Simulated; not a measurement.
# LaVO3: the cost of one run

Program: an electronic-structure code. Level of theory: DFT PBE, scalar-relativistic, plane waves, PAW. These are calculated values, not measurements.

2 further runs of the same task are left out: 1 that didn't finish, 1 set aside as unsound or not needed.

## 1. Starting point

The cell holds 17 atoms (La3O10V4): a = 6.780 Å, b = 6.780 Å, c = 6.780 Å, α = 109.47°, β = 109.47°, γ = 109.47°.

Coordinates:

```
La V O
1.0
    -3.91443    3.91443    3.91443
     3.91443   -3.91443    3.91443
     3.91443    3.91443   -3.91443
La V O
3 4 10
Direct
  0.50000 0.00000 0.50000
  0.50000 0.50000 0.00000
  0.00000 0.00000 0.00000
  0.50000 0.50000 0.50000
  0.00000 0.00000 0.50000
  0.00000 0.50000 0.00000
  0.50000 0.00000 0.00000
  0.00215 0.25468 0.74199
  0.50968 0.75647 0.75620
  0.74672 0.75300 0.49888
  0.23623 0.23304 0.47583
  0.25262 0.74347 0.99760
  0.75684 0.25239 0.99531
  0.75268 0.50530 0.74725
  0.25683 0.00692 0.75269
  0.24902 0.50590 0.24657
  0.73950 0.98776 0.25424
```

The host was relaxed before at PBE: a = 3.914 Å, b = 3.914 Å, c = 3.914 Å, α = 90.00°, β = 90.00°, γ = 90.00° (conventional cell), 11.996 Å³/atom.

Places, in fractions of the supercell: a vacancy on La at (0.000, 0.500, 0.500); a vacancy on O at (0.500, 0.250, 0.250); a vacancy on O at (0.000, 0.750, 0.250). Its neighbours start displaced at random, with a spread of 0.04 Å in each coordinate.

## 2. The perfect crystal in the supercell of 20 atoms

Contents of input.yaml:

```yaml
crystal:
  lattice:
    - [-3.9144251836, 3.9144251836, 3.9144251836]
    - [3.9144251836, -3.9144251836, 3.9144251836]
    - [3.9144251836, 3.9144251836, -3.9144251836]
  atoms:
    - { symbol: La, position: [0.0, 0.5, 0.5] }
    - { symbol: La, position: [0.5, 0.0, 0.5] }
    - { symbol: La, position: [0.5, 0.5, 0.0] }
    - { symbol: La, position: [0.0, 0.0, 0.0] }
    - { symbol: V, position: [0.5, 0.5, 0.5], spin: 1.41 }
    - { symbol: V, position: [0.0, 0.0, 0.5], spin: 1.41 }
    - { symbol: V, position: [0.0, 0.5, 0.0], spin: 1.41 }
    - { symbol: V, position: [0.5, 0.0, 0.0], spin: 1.41 }
    - { symbol: O, position: [0.5, 0.25, 0.25] }
    - { symbol: O, position: [0.0, 0.75, 0.25] }
    - { symbol: O, position: [0.0, 0.25, 0.75] }
    - { symbol: O, position: [0.5, 0.75, 0.75] }
    - { symbol: O, position: [0.75, 0.75, 0.5] }
    - { symbol: O, position: [0.25, 0.25, 0.5] }
    - { symbol: O, position: [0.25, 0.75, 0.0] }
    - { symbol: O, position: [0.75, 0.25, 0.0] }
    - { symbol: O, position: [0.75, 0.5, 0.75] }
    - { symbol: O, position: [0.25, 0.0, 0.75] }
    - { symbol: O, position: [0.25, 0.5, 0.25] }
    - { symbol: O, position: [0.75, 0.0, 0.25] }
basis:
  ecutwfc: 420
  xc_grid: 2
kpoints:
  mp_grid: { grid: [4, 4, 4], shift: [0.5, 0.5, 0.5] }
hamiltonian:
  xc: pbe
scf:
  occupations: { method: gaussian, width: 0.05 }
  lower_state_search: "off"
output:
  forces: true
  stress: true
  eigenvalues: true
  populations: true
magnetization:
  spin_polarized: true
```

The run is started by

```console
$ dft run input.yaml --threads 8 --pin off --max-ram 14336MiB --backend cpu --events-out ev --progress --plain --runs-dir out
```

Q: Estimate wall time and peak memory on 8 threads of Arm Neoverse V2, shared host.

About 44 s, with a peak of 1.8 GiB.
